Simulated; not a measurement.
# Alloy of AlN and BN (4 of 48 Al sites exchanged), 96 atoms, part 2 of 2

unnamed code, PAW.

### Step 3. HSE06 on the final geometry

in.yaml

```yaml
crystal:
  lattice:
    - [9.225745, 0.000000, 0.000000]
    - [0.000000, 10.617266, 0.000000]
    - [0.000000, 0.000000, 9.830817]
  atoms:
    - { symbol: Al, position: [0.176656, 0.083536, 0.253412] }
    - { symbol: Al, position: [0.170809, 0.089762, 0.741748] }
    - { symbol: Al, position: [0.005725, 0.335242, 0.247033] }
    - { symbol: Al, position: [0.006050, 0.337628, 0.748929] }
    - { symbol: Al, position: [0.490158, 0.083307, 0.254016] }
    - { symbol: Al, position: [0.493080, 0.087998, 0.740832] }
    - { symbol: Al, position: [0.332368, 0.331908, 0.250510] }
    - { symbol: Al, position: [0.170734, 0.586952, 0.246887] }
    - { symbol: Al, position: [0.006642, 0.831394, 0.249031] }
    - { symbol: Al, position: [0.008709, 0.829540, 0.748363] }
    - { symbol: Al, position: [0.834402, 0.082653, 0.249661] }
    - { symbol: Al, position: [0.835302, 0.082233, 0.748555] }
    - { symbol: Al, position: [0.663691, 0.333418, 0.248283] }
    - { symbol: Al, position: [0.662023, 0.331222, 0.749479] }
    - { symbol: Al, position: [0.496346, 0.587655, 0.249214] }
    - { symbol: Al, position: [0.489496, 0.578818, 0.749225] }
    - { symbol: Al, position: [0.329210, 0.830371, 0.748352] }
    - { symbol: Al, position: [0.835453, 0.584067, 0.249094] }
    - { symbol: Al, position: [0.837545, 0.581967, 0.748628] }
    - { symbol: Al, position: [0.661561, 0.833536, 0.249423] }
    - { symbol: Al, position: [0.662818, 0.833318, 0.748967] }
    - { symbol: Al, position: [0.005612, 0.169153, 0.498438] }
    - { symbol: Al, position: [0.002523, 0.165901, 0.998565] }
    - { symbol: Al, position: [0.333544, 0.168806, 0.990193] }
    - { symbol: Al, position: [0.173288, 0.414025, 0.507366] }
    - { symbol: Al, position: [0.171624, 0.417717, 0.984154] }
    - { symbol: Al, position: [0.007931, 0.663431, 0.503011] }
    - { symbol: Al, position: [0.004129, 0.664961, 0.992065] }
    - { symbol: Al, position: [0.662308, 0.167207, 0.498802] }
    - { symbol: Al, position: [0.664770, 0.164213, 0.998650] }
    - { symbol: Al, position: [0.493777, 0.409663, 0.502900] }
    - { symbol: Al, position: [0.496502, 0.415152, 0.993316] }
    - { symbol: Al, position: [0.329621, 0.666008, 0.497276] }
    - { symbol: Al, position: [0.332047, 0.670299, 0.998192] }
    - { symbol: Al, position: [0.174055, 0.920957, 0.492660] }
    - { symbol: Al, position: [0.171681, 0.917188, 0.003307] }
    - { symbol: Al, position: [0.833856, 0.417258, 0.498275] }
    - { symbol: Al, position: [0.833584, 0.416077, 0.999219] }
    - { symbol: Al, position: [0.664391, 0.666652, 0.499372] }
    - { symbol: Al, position: [0.665978, 0.666207, 0.999040] }
    - { symbol: Al, position: [0.492295, 0.920286, 0.493042] }
    - { symbol: Al, position: [0.495149, 0.916673, 0.003036] }
    - { symbol: Al, position: [0.834773, 0.915268, 0.499534] }
    - { symbol: Al, position: [0.834544, 0.915460, 0.998718] }
    - { symbol: B, position: [0.334501, 0.339340, 0.747465] }
    - { symbol: B, position: [0.174407, 0.581858, 0.752783] }
    - { symbol: B, position: [0.333108, 0.833207, 0.252385] }
    - { symbol: B, position: [0.332000, 0.175783, 0.504153] }
    - { symbol: N, position: [0.005290, 0.163789, 0.192520] }
    - { symbol: N, position: [0.000487, 0.169860, 0.689277] }
    - { symbol: N, position: [0.333665, 0.170015, 0.180835] }
    - { symbol: N, position: [0.330667, 0.190223, 0.675938] }
    - { symbol: N, position: [0.172750, 0.420415, 0.179871] }
    - { symbol: N, position: [0.185332, 0.426401, 0.702351] }
    - { symbol: N, position: [0.002889, 0.665292, 0.185045] }
    - { symbol: N, position: [0.023338, 0.652742, 0.697574] }
    - { symbol: N, position: [0.662400, 0.162244, 0.192756] }
    - { symbol: N, position: [0.666835, 0.164289, 0.689522] }
    - { symbol: N, position: [0.495705, 0.418658, 0.187422] }
    - { symbol: N, position: [0.480932, 0.406920, 0.696344] }
    - { symbol: N, position: [0.332963, 0.687297, 0.194015] }
    - { symbol: N, position: [0.314001, 0.658317, 0.693302] }
    - { symbol: N, position: [0.187204, 0.909501, 0.199801] }
    - { symbol: N, position: [0.170131, 0.919869, 0.684309] }
    - { symbol: N, position: [0.833904, 0.415053, 0.191450] }
    - { symbol: N, position: [0.831998, 0.415129, 0.690112] }
    - { symbol: N, position: [0.666671, 0.666124, 0.191354] }
    - { symbol: N, position: [0.662888, 0.663140, 0.691685] }
    - { symbol: N, position: [0.479704, 0.909429, 0.199644] }
    - { symbol: N, position: [0.494026, 0.915670, 0.685081] }
    - { symbol: N, position: [0.834749, 0.914660, 0.191302] }
    - { symbol: N, position: [0.836274, 0.911102, 0.691799] }
    - { symbol: N, position: [0.188282, 0.096190, 0.448536] }
    - { symbol: N, position: [0.168009, 0.082663, 0.935487] }
    - { symbol: N, position: [0.003878, 0.336560, 0.440661] }
    - { symbol: N, position: [0.000704, 0.333512, 0.940029] }
    - { symbol: N, position: [0.477802, 0.096167, 0.449732] }
    - { symbol: N, position: [0.498553, 0.082043, 0.934842] }
    - { symbol: N, position: [0.331528, 0.315385, 0.443581] }
    - { symbol: N, position: [0.334765, 0.331555, 0.912075] }
    - { symbol: N, position: [0.169317, 0.577668, 0.436146] }
    - { symbol: N, position: [0.171002, 0.584646, 0.918269] }
    - { symbol: N, position: [0.004314, 0.833198, 0.441662] }
    - { symbol: N, position: [0.004128, 0.834439, 0.940985] }
    - { symbol: N, position: [0.834595, 0.083946, 0.441562] }
    - { symbol: N, position: [0.834150, 0.083242, 0.940986] }
    - { symbol: N, position: [0.665187, 0.334692, 0.440692] }
    - { symbol: N, position: [0.666183, 0.332383, 0.941253] }
    - { symbol: N, position: [0.496972, 0.579267, 0.442724] }
    - { symbol: N, position: [0.497719, 0.583866, 0.940970] }
    - { symbol: N, position: [0.333193, 0.830918, 0.418911] }
    - { symbol: N, position: [0.333178, 0.834315, 0.936826] }
    - { symbol: N, position: [0.835577, 0.586638, 0.442333] }
    - { symbol: N, position: [0.833516, 0.583511, 0.939735] }
    - { symbol: N, position: [0.663712, 0.836449, 0.440936] }
    - { symbol: N, position: [0.664094, 0.834628, 0.942322] }
kpoints:
  mp_grid: { grid: [1, 1, 1] }
hamiltonian:
  xc: hse06
scf:
  occupations: { method: fermi_dirac, width: 0.01 }
output:
  forces: true
  eigenvalues: true
  populations: true
  eigenstates: { kpoints: [[0, 0, 0]], e_range: [-6.0, 6.0], localisation: true }
  write_density: true
  write_potential: true
  elf: true
  volumetric_format: npy
```

On the command line:

```
$ dft run in.yaml --threads 2 --pin off --max-ram 30400MiB --runs-dir r --events-out ev --progress --plain --backend cuda --devices 0, --max-vram 18GiB
```

The program printed:

```text
Pseudopotentials: kind: paw
Functional definition: HSE06
  parameter a = 0.25
  parameter omega = 0.11/bohr
  exchange = pbe_x - a*pbe_x_sr(omega) + a*exact_x_sr(omega)
  correlation = pbe_c
Crystal: 96 atoms, lattice volume = 962.950 Å³
Basis set: ecut = 420 eV, 18897 PW (Γ), exchange–correlation on 128×144×144 points (8 copies of the dense FFT grid, shifted against one another)
Bands: 288, of which v1, the nominal top of the filled ones, is band 192 counted from 1 (191 counted from 0)
Symmetry: 1 space group operations
Space group: P1 (ITA 1), of the structure as read, at distance tolerance 9.9e-5 Å
k-points: 1
Non-local potential: Al, projectors of the file, l = 0: 2, l = 1: 2, l = 2: 1
Non-local potential: B, projectors of the file, l = 0: 2, l = 1: 2, l = 2: 1
Non-local potential: N, projectors of the file, l = 0: 2, l = 1: 2, l = 2: 1
PAW form: soft (Blöchl's): semilocal exchange-correlation on the pseudo side does not see the compensation charge
PAW frozen core: Al, regenerated for the run's functional, and the local potential with it (the file was generated under x = pbe(κ = 0.804, μ = 0.2195149727645171), c = pbe(β = 0.06672455060314922))
PAW frozen core: B, regenerated for the run's functional, and the local potential with it (the file was generated under x = pbe(κ = 0.804, μ = 0.2195149727645171), c = pbe(β = 0.06672455060314922))
PAW frozen core: N, regenerated for the run's functional, and the local potential with it (the file was generated under x = pbe(κ = 0.804, μ = 0.2195149727645171), c = pbe(β = 0.06672455060314922))
PAW one-centre angular grid: Al, 110 points (default); XC on 64 Gauss nodes
PAW one-centre angular grid: B, 110 points (default); XC on 64 Gauss nodes
PAW one-centre angular grid: N, 110 points (default); XC on 64 Gauss nodes
Initial density: superposition of atomic densities (neutral atoms: chi_scale 0, normalization atom), corrected by the library's trained network
Initial wavefunctions: pseudopotential atomic-orbital guess
Functional: x = pbe(κ = 0.804, μ = 0.2195149727645171), c = pbe(β = 0.06672455060314922), warm-up for x = pbe(κ = 0.804, μ = 0.2195149727645171) + 0.25 (exact − pbe) at short range (hse, ω = 0.20786987370883472 Å⁻¹), c = pbe(β = 0.06672455060314922); HSE06 as pw.x's `hse` composes it (authors' and Libxc's form: `xc: wpbeh`)
SCF iter   1: F=—  HF=-42827.397504 eV  |F-HF|=—  |Δ(HF+E_count)|=         —  Δρ=2.60e-3  dr2=1.19e-1  ethr=1.77e-3  ⟨swp⟩=20.0  Hψ=1697  notcnv=0
preconditioner: auto → none  [insulator: Δε(μ)=4.250 eV  Ē_g=13.301 eV  σ=0.010 eV  W_gap=1.00  n_scr=206 (ndim 8)  ℏωp=23.4 eV  f_vac=0.000  D(μ)=0.00/eV (n_scr^D=0)]
SCF iter   2: F=—  HF=-42827.397413 eV  |F-HF|=—  |Δ(HF+E_count)|=   9.04e-5  Δρ=1.13e-3  dr2=1.41e-2  ethr=3.10e-5  ⟨swp⟩=10.0  Hψ=1038  notcnv=0  defer=17
SCF iter   3: F=-42827.396128 eV  HF=-42827.396838 eV  |F-HF|=7.11e-4  |Δ(HF+E_count)|=   5.75e-4  Δρ=3.79e-4  dr2=1.65e-3  ethr=3.68e-6  ⟨swp⟩=14.0  Hψ=904  notcnv=0  defer=11
SCF 1 stopped early in 3 iterations: F = -42827.396128 eV  dr2 = 1.65e-3
Initial density: handed on by an earlier stage of this run
Initial wavefunctions: those handed on with the density
Functional: x = pbe(κ = 0.804, μ = 0.2195149727645171) + 0.25 (exact − pbe) at short range (hse, ω = 0.20786987370883472 Å⁻¹), c = pbe(β = 0.06672455060314922); HSE06 as pw.x's `hse` composes it (authors' and Libxc's form: `xc: wpbeh`)
Exchange kernel: α = 0.2500, screened, ω = 0.2079 Å⁻¹, Wigner–Seitz truncation, v(0) = 897.4133 eV·Å³, q-mesh 1×1×1, nearest image of the exchange supercell L = 9.23 Å, pair-density grid 45×54×48, without the augmentation charges, whose exchange is taken in its separable form (sized by the pseudopotential files, 64×72×72 at the most), smooth part of the exact exchange by density-matrix convolution [...]
Frozen-core exchange: fock
SCF iter   1: F=—  HF=-42848.327492 eV  |F-HF|=—  |Δ(HF+E_count)|=         —  Δρ=6.58e-3  dr2=2.07e-1  ethr=4.29e-6  ⟨swp⟩=12.0  Hψ=1655  notcnv=0
preconditioner: auto → none  [insulator: Δε(μ)=5.568 eV  Ē_g=15.315 eV  σ=0.010 eV  W_gap=1.00  n_scr=206 (ndim 8)  ℏωp=23.4 eV  f_vac=0.000  D(μ)=0.00/eV (n_scr^D=0)]
SCF iter   2: F=—  HF=-42848.252638 eV  |F-HF|=—  |Δ(HF+E_count)|=   7.49e-2  Δρ=2.98e-3  dr2=4.89e-2  ethr=4.29e-6  ⟨swp⟩=5.0  Hψ=936  notcnv=0
SCF iter   3: F=—  HF=-42848.363263 eV  |F-HF|=—  |Δ(HF+E_count)|=   1.11e-1  Δρ=8.41e-4  dr2=9.05e-3  ethr=4.29e-6  ⟨swp⟩=7.0  Hψ=1010  notcnv=0
SCF iter   4: F=—  HF=-42848.362504 eV  |F-HF|=—  |Δ(HF+E_count)|=   7.59e-4  Δρ=5.40e-4  dr2=6.61e-3  ethr=2.22e-6  ⟨swp⟩=6.0  Hψ=965  notcnv=0
iter 5 solved again at ethr=2.77e-8 eV; its pass at ethr=1.59e-6 eV (dr2=1.07e-4 eV) is discarded
SCF iter   5: F=—  HF=-42848.360800 eV  |F-HF|=—  |Δ(HF+E_count)|=   1.70e-3  Δρ=1.02e-4  dr2=1.94e-4  ethr=2.77e-8  ⟨swp⟩=3.0  Hψ=1309  notcnv=0
eigensolver tolerance schedule: the retry pair's looser diagonalisation over-reported the residual by 0.12 of it (diagonalisation noise at 0.12 of the residual, at the tolerance the schedule requests for it); recorded, not acted on — ethr = c·dr2/N_el stays at c = 1.0e-1
SCF iter   6: F=-42848.361708 eV  HF=-42848.361727 eV  |F-HF|=1.92e-5  |Δ(HF+E_count)|=   9.27e-4  Δρ=7.11e-5  dr2=4.99e-5  ethr=2.49e-8  ⟨swp⟩=8.0  Hψ=924  notcnv=0
SCF 2 stopped early in 6 iterations: F = -42848.361708 eV  dr2 = 4.99e-5
  Residual-converged pass: ⟨swp⟩=3.0  Hψ=672  notcnv=0  max |occ|·‖R‖ = 5.3e-6 eV (tolerance 6.7e-6 eV)  dr2=5.00e-5  dr2_onsite=2.65e-6  max |Δocc| = 0.0e0
hybrid outer 1: dexx = +1.352e-1 eV, tail = 1.80e-4 eV
SCF iter   1: F=—  HF=-42848.361192 eV  |F-HF|=—  |Δ(HF+E_count)|=         —  Δρ=3.19e-5  dr2=1.21e-5  ethr=2.34e-7  ⟨swp⟩=17.0  Hψ=817  notcnv=0
preconditioner: auto → none  [insulator: Δε(μ)=5.603 eV  Ē_g=15.324 eV  σ=0.010 eV  W_gap=1.00  n_scr=206 (ndim 8)  ℏωp=23.4 eV  f_vac=0.000  D(μ)=0.00/eV (n_scr^D=0)]
SCF iter   2: F=—  HF=-42848.361192 eV  |F-HF|=—  |Δ(HF+E_count)|=   7.91e-7  Δρ=9.05e-6  dr2=4.72e-7  ethr=2.55e-9  ⟨swp⟩=4.0  Hψ=677  notcnv=0
SCF iter   3: F=—  HF=-42848.361193 eV  |F-HF|=—  |Δ(HF+E_count)|=   1.43e-6  Δρ=6.25e-6  dr2=2.86e-7  ethr=7.34e-11  ⟨swp⟩=9.0  Hψ=1006  notcnv=0  defer=4
SCF iter   4: F=—  HF=-42848.361193 eV  |F-HF|=—  |Δ(HF+E_count)|=   5.17e-8  Δρ=1.62e-6  dr2=4.07e-8  ethr=7.13e-11  ⟨swp⟩=6.0  Hψ=648  notcnv=0  defer=2
SCF iter   5: F=-42848.361193 eV  HF=-42848.361193 eV  |F-HF|=6.48e-10  |Δ(HF+E_count)|=   4.58e-9  Δρ=6.45e-7  dr2=3.53e-9  ethr=7.35e-12  ⟨swp⟩=6.0  Hψ=632  notcnv=0
SCF 3 converged in 5 iterations: F = -42848.361193 eV  dr2 = 3.53e-9
  Residual-converged pass: ⟨swp⟩=2.0  Hψ=480  notcnv=0  max |occ|·‖R‖ = 1.5e-6 eV (tolerance 3.1e-6 eV)  dr2=3.61e-9  dr2_onsite=1.21e-10  max |Δocc| = 0.0e0
[... from here the SCF cycle lines were not kept, up to the last twenty ...]
hybrid outer 2: dexx = +1.440e-6 eV, tail = 1.41e-8 eV, Δε = 1.43e-3 eV (about 1.91e-5 eV left of the loop's levels), ΔF = 1.91e-3 eV/Å (tail 1.48e-4)
NSCF: frozen V_eff on 1 k-points
hybrid SCF converged: 2 outer / 11 inner (+3 warm-up), last move |dexx| = 1.44e-6 eV, tail = 1.41e-8 eV
Stability not checked: this state was not tested for a lower state beside it, because the functional holds exact exchange (a hybrid, or Hartree-Fock), whose exchange loop this test does not read (fock_operator; see scf.lower_state_search)
Free energy (F): -42848.361193 eV
Harris-Foulkes:  -42848.361193 eV  (|F-HF|=6.48e-10)
Internal energy: -42848.361193 eV  (E = F + TS)
E sigma→0 (E₀):  -42848.361193 eV
Fermi energy:    9.373117 eV
--- Per-component energies (eV) ---
  E_band       = 230.037107
  E_kinetic    = 7770.182724
  E_local      = -10832.194337  (includes V_loc(G=0)·N_el)
  E_nonlocal   = 2606.063495
  E_hartree    = 3785.018825
  E_xc         = -3934.782757
  E_vxc        = -4195.015275  (∫ρ·V_xc dr)
  E_exx        = -865.889963  (= α·E_x^exact, valence–valence)
  E_paw        = -27081.296623  (= ΣΔE_a)
  E_vpaw       = -957.260666  (= ΣTr[D̂ρ^β])
  E_aug_tail   = 0.004631  (compensation charges beyond the density's cutoff)
  E_ewald      = -14292.380599
  E_core_change = -3.086581  (= ΣΔE_core)
  E_smearing   = -0.000000  (= −TS)
  E_closure    = -0.000008  (closes the sum)
  Σ components = -42848.361193   (vs F -42848.361193, Δ=-7.28e-12)
--- Forces (eV/Å), atoms counted from 1 ---
  atom   1  Al     0.07089472     0.06036377    -0.03933098
  atom   2  Al    -0.05688297     0.04042423    -0.02871899
[... 49 atoms left out ...]
  atom  52  N      0.00524970    -0.17099415     0.06626042
[... 1 atom left out ...]
  atom  54  N     -0.14997256    -0.08829872    -0.04519099
[... 1 atom left out ...]
  atom  56  N     -0.20559297     0.00735036    -0.02032119
[... 5 atoms left out ...]
  atom  62  N      0.18226529     0.01001742     0.00349340
  atom  63  N     -0.18485214     0.01114152     0.00750206
[... 5 atoms left out ...]
  atom  69  N      0.17854107     0.00542559     0.00719786
[... 3 atoms left out ...]
  atom  73  N     -0.19348664    -0.01325042    -0.01756459
[... 3 atoms left out ...]
  atom  77  N      0.21589125    -0.02486945    -0.02092263
[... 19 atoms left out ...]
  max |Σ_I F_I| component: 3.56e-4 eV/Å
--- Band table (eV) ---
  k-point 0: bands = [... 180 lower levels ..., "5.8698", "5.9011", "5.9494", "5.9708", "6.0172", "6.0721", "6.1175", "6.1368", "6.1477", "6.3473", "6.3962", "6.5715", "12.1748", "12.7564", "12.8192", "12.9312", "13.0242", "13.1712", "13.4634", "13.5080", "13.5426", "13.6100", "13.6461", "13.6929", ... 84 higher levels ...]
--- Löwdin populations: 96 sites ---
  site symbol       q [e]
     0     Al      1.8729
     1     Al      1.8552
[... 94 atoms left out ...]
  spilling = 0.008419 (of n_electrons = 384.000000)
```

It took 66 s on 1 × NVIDIA H100 80GB HBM3 with 2 threads of AMD EPYC 7R13, shared host; peak host memory 2.7 GiB.

Spacing of the frontier levels at the Γ point alone: 5.60 eV (6.571 to 12.175 eV).

Frontier states and how far they spread:

| level (eV) | spin | filling | atoms sharing it | main element | its share | largest atom |
| --- | --- | --- | --- | --- | --- | --- |
| -0.50 | both | 2.00 | 34.0 | N | 0.85 | – |
| -0.45 | both | 2.00 | 39.2 | N | 0.84 | – |
| -0.43 | both | 2.00 | 42.4 | N | 0.84 | – |
| -0.42 | both | 2.00 | 30.2 | N | 0.85 | N52 (0.11) |
| -0.22 | both | 2.00 | 45.8 | N | 0.86 | – |
| -0.18 | both | 2.00 | 46.6 | N | 0.86 | – |
| 0.00 | both | 2.00 | 57.1 | N | 0.87 | – |
| 5.60 | both | 0.00 | 88.4 | N | 0.54 | – |

On these atoms HSE06 leaves forces up to 0.22 eV/Å (on N77), as they were relaxed at another level of theory (and may have been on other k points).

Density in a lattice plane of the grid's cell (edges 10.62 and 9.83 Å, at 0.173 of the third edge), which holds Al and B and N.

Ten even steps from '0' (0.04 e/Å³) to '9' (3.55 e/Å³):
```
279610000000169610000000
147300000000159510000000
011100000000013100000000
000000000121111100000011
100000000497211100001485
100000000386100000001597
000000000121000000000132
000000000000000000000000
125410000000123200000000
149820000000289610000000
024310000000147300000000
001000000000011000000000
000000000010000000000121
100000001475100000001795
100000001597200000001584
000000000232000000000121
000000000000000000000000
123200000000011100000000
```
Columns run along the first of these edges and rows up along the second, over one cell in 24 and 18 even steps from the bottom left corner. Atoms in the plane (fractional): Al at (0.08, 0.25), Al at (0.09, 0.74), Al at (0.59, 0.25), Al at (0.41, 0.51), Al at (0.42, 0.98), Al at (0.92, 0.49), Al at (0.92, 0.00), B at (0.58, 0.75), N at (0.42, 0.18), N at (0.43, 0.70), N at (0.91, 0.20), N at (0.92, 0.68), N at (0.10, 0.45), N at (0.08, 0.94), N at (0.58, 0.44), N at (0.58, 0.92).

ELF in the same plane.

Values, 12 rows by 12 columns:
```
0.82 0.24 0.71 0.05 0.16 0.02 0.86 0.09 0.76 0.04 0.14 0.06
0.24 0.83 0.34 0.02 0.06 0.16 0.23 0.89 0.30 0.02 0.07 0.09
0.77 0.04 0.09 0.05 0.54 0.73 0.84 0.00 0.24 0.05 0.66 0.77
0.83 0.04 0.17 0.05 0.46 0.63 0.74 0.22 0.13 0.04 0.68 0.25
0.26 0.15 0.06 0.02 0.17 0.73 0.19 0.06 0.06 0.03 0.32 0.86
0.77 0.78 0.71 0.05 0.13 0.05 0.84 0.78 0.66 0.06 0.11 0.05
0.75 0.56 0.75 0.03 0.15 0.07 0.83 0.27 0.67 0.04 0.15 0.04
0.21 0.73 0.36 0.03 0.07 0.09 0.29 0.82 0.27 0.02 0.06 0.17
0.85 0.04 0.11 0.06 0.62 0.76 0.75 0.04 0.11 0.05 0.68 0.73
0.76 0.06 0.14 0.04 0.70 0.19 0.84 0.05 0.16 0.04 0.71 0.57
0.20 0.10 0.06 0.02 0.35 0.87 0.37 0.06 0.07 0.03 0.28 0.77
0.83 0.77 0.68 0.06 0.10 0.05 0.63 0.69 0.61 0.06 0.12 0.04
```
Columns run along the first of these edges and rows up along the second, over one cell in 12 and 12 even steps from the bottom left corner. Atoms in the plane (fractional): Al at (0.08, 0.25), Al at (0.09, 0.74), Al at (0.59, 0.25), Al at (0.41, 0.51), Al at (0.42, 0.98), Al at (0.92, 0.49), Al at (0.92, 0.00), B at (0.58, 0.75), N at (0.42, 0.18), N at (0.43, 0.70), N at (0.91, 0.20), N at (0.92, 0.68), N at (0.10, 0.45), N at (0.08, 0.94), N at (0.58, 0.44), N at (0.58, 0.92).

Both are smooth fields of the valence electrons: close to the nuclei they are not physical.

Outside the cores ELF peaks at 0.92 on the B–N line, 0.7 Å from B; 0.91 on the N–Al line, 0.9 Å from N.

### Step 4. Results

The summary covers parts 1 to 2. Changes of volume or cell count from the first structure of part 1.

| level | time | k points | top filled to lowest empty (eV) |
| --- | --- | --- | --- |
| PBEsol, relaxation | 38 s (GPU) | (¼, ¼, ¼) | 4.99 |
| HSE06 | 66 s (GPU) | Γ | 5.60 |

| quantity | value |
| --- | --- |
| relaxation | 8 recorded steps, 7.75 eV gained |
| largest shift | 0.28 Å (N52 and others alike) |
| relaxed cell | a = 9.226 Å, b = 10.617 Å, c = 9.831 Å, α = 90.00°, β = 90.00°, γ = 90.00° |
| mean bonds | Al–N 1.890, B–N 1.661 Å |

**What this shows.** Relaxation gains 7.75 eV, with shifts up to 0.28 Å (N52 and others alike), while the volume changes by +0.6 %. The mean lengths of the listed bonds run from B–N 1.66 Å to Al–N 1.89 Å. The relaxation ran on other k points, so part of any difference from the later rows can come from the mesh. With one k point the spacing samples only the states that fold onto it, so it can exceed the gap over the zone.
